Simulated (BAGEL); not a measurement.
# C2H7BF− (SMILES CC[BH2-]F): HF/3-21G (density fitting with qzvpp-jkfit)

What is the vertical singlet–triplet gap of C2H7BF− at HF/3-21G (density fitting with qzvpp-jkfit)? 

The results are computed with BAGEL 1.2.2.

2 further runs of the same task are left out: 1 that didn't finish, 1 set aside as unsound or not needed.

## 1. The molecule

C2H7BF− has 11 atoms, charge -1, and is taken as a singlet. As SMILES, `CC[BH2-]F`. The shape is that of a GFN2-xTB optimisation. This is one conformer, not always the lowest.

Bond lengths: C1–C2 1.525 Å, C2–B3 1.653 Å, B3–F4 1.451 Å, C1–H5 1.090 Å, C1–H6 1.099 Å, C1–H7 1.089 Å, C2–H8 1.097 Å, C2–H9 1.099 Å, B3–H10 1.225 Å, B3–H11 1.226 Å. Some angles: C1–C2–B3 113.7°, C2–B3–F4 109.2°, C1–C2–H8 108.2°, C1–C2–H9 108.7°, B3–C2–H8 110.0°, B3–C2–H9 109.6°, C2–C1–H5 110.1°, C2–C1–H6 112.8°, C2–C1–H7 109.7°, C2–B3–H10 111.3°.

## 2. A single-point energy at HF/3-21G (density fitting with qzvpp-jkfit)

calc.json

```json
{ "bagel" : [

{
  "title" : "molecule",
  "basis" : "3-21g",
  "df_basis" : "qzvpp-jkfit",
  "angstrom" : "true",
  "geometry" : [
    { "atom" : "C", "xyz" : [    0.096000,    1.284030,   -0.357060 ] },
    { "atom" : "C", "xyz" : [    0.278830,   -0.218050,   -0.545740 ] },
    { "atom" : "B", "xyz" : [   -0.225140,   -1.115610,    0.748240 ] },
    { "atom" : "F", "xyz" : [   -1.659860,   -0.967280,    0.902980 ] },
    { "atom" : "H", "xyz" : [    0.671580,    1.627040,    0.503160 ] },
    { "atom" : "H", "xyz" : [    0.413920,    1.865690,   -1.234170 ] },
    { "atom" : "H", "xyz" : [   -0.953120,    1.504460,   -0.165310 ] },
    { "atom" : "H", "xyz" : [   -0.267490,   -0.519460,   -1.447760 ] },
    { "atom" : "H", "xyz" : [    1.340010,   -0.421220,   -0.744590 ] },
    { "atom" : "H", "xyz" : [    0.302070,   -0.735300,    1.786050 ] },
    { "atom" : "H", "xyz" : [    0.003190,   -2.304290,    0.554200 ] }
  ]
},
{ "title" : "hf", "charge" : -1 },
{ "title" : "print", "file" : "orbitals.molden", "orbitals" : "true" }

]}
```

Command:

```sh
$ BAGEL_NUM_THREADS=1 BAGEL calc.json > calc.out
```

Output:

```text
* using 1 threads per process

  ===============================================================
  ===============================================================

  *** Geometry ***

  { "atom" : "C", "xyz" : [      0.181414,      2.426465,     -0.674746 ] },
  { "atom" : "C", "xyz" : [      0.526912,     -0.412055,     -1.031299 ] },
  { "atom" : "B", "xyz" : [     -0.425453,     -2.108197,      1.413969 ] },
  { "atom" : "F", "xyz" : [     -3.136681,     -1.827894,      1.706385 ] },
  { "atom" : "H", "xyz" : [      1.269102,      3.074660,      0.950835 ] },
  { "atom" : "H", "xyz" : [      0.782195,      3.525643,     -2.332243 ] },
  { "atom" : "H", "xyz" : [     -1.801136,      2.843017,     -0.312391 ] },
  { "atom" : "H", "xyz" : [     -0.505483,     -0.981637,     -2.735870 ] },
  { "atom" : "H", "xyz" : [      2.532252,     -0.795990,     -1.407071 ] },
  { "atom" : "H", "xyz" : [      0.570830,     -1.389516,      3.375145 ] },
  { "atom" : "H", "xyz" : [      0.006028,     -4.354477,      1.047286 ] },

  Number of auxiliary basis functions:      428

  Since a DF basis is specified, we compute 2- and 3-index integrals:
    o Being stored without compression. Storage requirement is 0.009 GB

  Number of basis functions:       50
  Number of electrons      :       33

    * METHOD: MOLECULE                             0.11

  *** RHF ***

  === Nuclear Repulsion ===
   116.5766876055

      * DIIS with orbital gradients will be used.

  === RHF iteration (3-21g) ===
      0       -202.72333011          0.02631242           0.02
      1       -202.84043872          0.01153858           0.02
      2       -202.86480407          0.00193809           0.02
      3       -202.86572668          0.00043244           0.02
      4       -202.86577273          0.00009170           0.02
      5       -202.86577582          0.00002414           0.02
      6       -202.86577608          0.00000739           0.02
      7       -202.86577610          0.00000114           0.02
      8       -202.86577610          0.00000028           0.02
      9       -202.86577610          0.00000009           0.02
     10       -202.86577610          0.00000003           0.02
     11       -202.86577610          0.00000001           0.02
    * SCF iteration converged.

    * Permanent dipole moment:
           (   -0.169164,    -1.315939,     0.915523) a.u.

    * METHOD: HF                                   0.30

    * METHOD: PRINT                                0.00

  ===============================================================
```

It took 0.56 s on 1 thread of Arm Neoverse V2, shared host.

## 3. The triplet at the same level

job.json

```json
{ "bagel" : [

{
  "title" : "molecule",
  "basis" : "3-21g",
  "df_basis" : "qzvpp-jkfit",
  "angstrom" : true,
  "geometry" : [
    { "atom" : "C", "xyz" : [       0.096000,       1.284030,      -0.357060 ] },
    { "atom" : "C", "xyz" : [       0.278830,      -0.218050,      -0.545740 ] },
    { "atom" : "B", "xyz" : [      -0.225140,      -1.115610,       0.748240 ] },
    { "atom" : "F", "xyz" : [      -1.659860,      -0.967280,       0.902980 ] },
    { "atom" : "H", "xyz" : [       0.671580,       1.627040,       0.503160 ] },
    { "atom" : "H", "xyz" : [       0.413920,       1.865690,      -1.234170 ] },
    { "atom" : "H", "xyz" : [      -0.953120,       1.504460,      -0.165310 ] },
    { "atom" : "H", "xyz" : [      -0.267490,      -0.519460,      -1.447760 ] },
    { "atom" : "H", "xyz" : [       1.340010,      -0.421220,      -0.744590 ] },
    { "atom" : "H", "xyz" : [       0.302070,      -0.735300,       1.786050 ] },
    { "atom" : "H", "xyz" : [       0.003190,      -2.304290,       0.554200 ] }
  ]
},

{
  "title" : "uhf",
  "charge" : -1,
  "nopen" : 2
},

{
  "title" : "print",
  "file" : "orbitals.molden",
  "orbitals" : true
}

]}
```

Command:

```sh
$ BAGEL_NUM_THREADS=1 BAGEL job.json > job.out
```

Output:

```text
* using 1 threads per process

  ===============================================================
  ===============================================================

  *** Geometry ***

  { "atom" : "C", "xyz" : [      0.181414,      2.426465,     -0.674746 ] },
  { "atom" : "C", "xyz" : [      0.526912,     -0.412055,     -1.031299 ] },
  { "atom" : "B", "xyz" : [     -0.425453,     -2.108197,      1.413969 ] },
  { "atom" : "F", "xyz" : [     -3.136681,     -1.827894,      1.706385 ] },
  { "atom" : "H", "xyz" : [      1.269102,      3.074660,      0.950835 ] },
  { "atom" : "H", "xyz" : [      0.782195,      3.525643,     -2.332243 ] },
  { "atom" : "H", "xyz" : [     -1.801136,      2.843017,     -0.312391 ] },
  { "atom" : "H", "xyz" : [     -0.505483,     -0.981637,     -2.735870 ] },
  { "atom" : "H", "xyz" : [      2.532252,     -0.795990,     -1.407071 ] },
  { "atom" : "H", "xyz" : [      0.570830,     -1.389516,      3.375145 ] },
  { "atom" : "H", "xyz" : [      0.006028,     -4.354477,      1.047286 ] },

  Number of auxiliary basis functions:      428

  Since a DF basis is specified, we compute 2- and 3-index integrals:
    o Being stored without compression. Storage requirement is 0.009 GB

  Number of basis functions:       50
  Number of electrons      :       33

    * METHOD: MOLECULE                             0.11

  *** Open-shell HF ***

  === Nuclear Repulsion ===
   116.5766876055

      * DIIS with orbital gradients will be used.

  === UHF iteration (3-21g) ===
      0       -202.36742101          0.04807594           0.04
      1       -202.47643441          0.02660921           0.04
      2       -202.50222785          0.01582435           0.04
      3       -202.51404392          0.00216892           0.04
      4       -202.51612351          0.00114405           0.04
      5       -202.51707805          0.00069593           0.04
      6       -202.51785977          0.00044590           0.04
      7       -202.51831422          0.00041457           0.04
      8       -202.51857373          0.00037745           0.04
      9       -202.51906035          0.00036352           0.04
     10       -202.51953170          0.00025634           0.04
     11       -202.51991989          0.00015077           0.04
     12       -202.51986724          0.00015657           0.04
     13       -202.51993657          0.00011656           0.04
     14       -202.51994363          0.00004867           0.04
     15       -202.51994724          0.00003906           0.04
     16       -202.51995018          0.00003252           0.04
     17       -202.51995305          0.00003051           0.04
     18       -202.51995738          0.00002787           0.04
     19       -202.51996258          0.00002576           0.04
     20       -202.51997237          0.00002229           0.04
     21       -202.51998251          0.00001787           0.04
     22       -202.51998910          0.00001386           0.04
     23       -202.51999335          0.00000944           0.04
     24       -202.51999460          0.00000600           0.04
     25       -202.51999492          0.00000386           0.04
     26       -202.51999501          0.00000279           0.04
     27       -202.51999500          0.00000210           0.04
     28       -202.51999501          0.00000170           0.04
     29       -202.51999501          0.00000141           0.04
     30       -202.51999503          0.00000110           0.04
     31       -202.51999505          0.00000076           0.04
     32       -202.51999505          0.00000055           0.04
     33       -202.51999506          0.00000038           0.04
     34       -202.51999506          0.00000019           0.04
     35       -202.51999506          0.00000013           0.04
     36       -202.51999506          0.00000012           0.04
     37       -202.51999506          0.00000010           0.04
     38       -202.51999506          0.00000008           0.04
     39       -202.51999506          0.00000007           0.04
     40       -202.51999506          0.00000005           0.04
     41       -202.51999506          0.00000002           0.04
     42       -202.51999506          0.00000001           0.04
     43       -202.51999506          0.00000001           0.04
    * SCF iteration converged.

    * S^2 (UHF) is 2.0105

    * Permanent dipole moment:
           (    0.695009,    -0.581001,    -0.338062) a.u.

    * METHOD: UHF                                  1.69

    * METHOD: PRINT                                0.00

  ===============================================================
```

Wall time 2 s (1 thread of Arm Neoverse V2, shared host).

## 4. What came out

Level: HF/3-21G (density fitting with qzvpp-jkfit).

```
                                                      quantity          value
                                         singlet: total energy  -202.86578 Eh
                                          singlet: HOMO energy       -4.58 eV
                                          singlet: LUMO energy       12.32 eV
singlet: HOMO–LUMO gap (to an unbound level, set by the basis)       16.90 eV
                                         triplet: total energy  -202.52000 Eh
                                                 triplet: ⟨S²⟩          2.010
              vertical energy of the triplet above the singlet       9.409 eV
```

**Reading.** At this shape the triplet lies 9.41 eV (217 kcal/mol) above the singlet. For an anion a state so high probably lies above electron detachment.
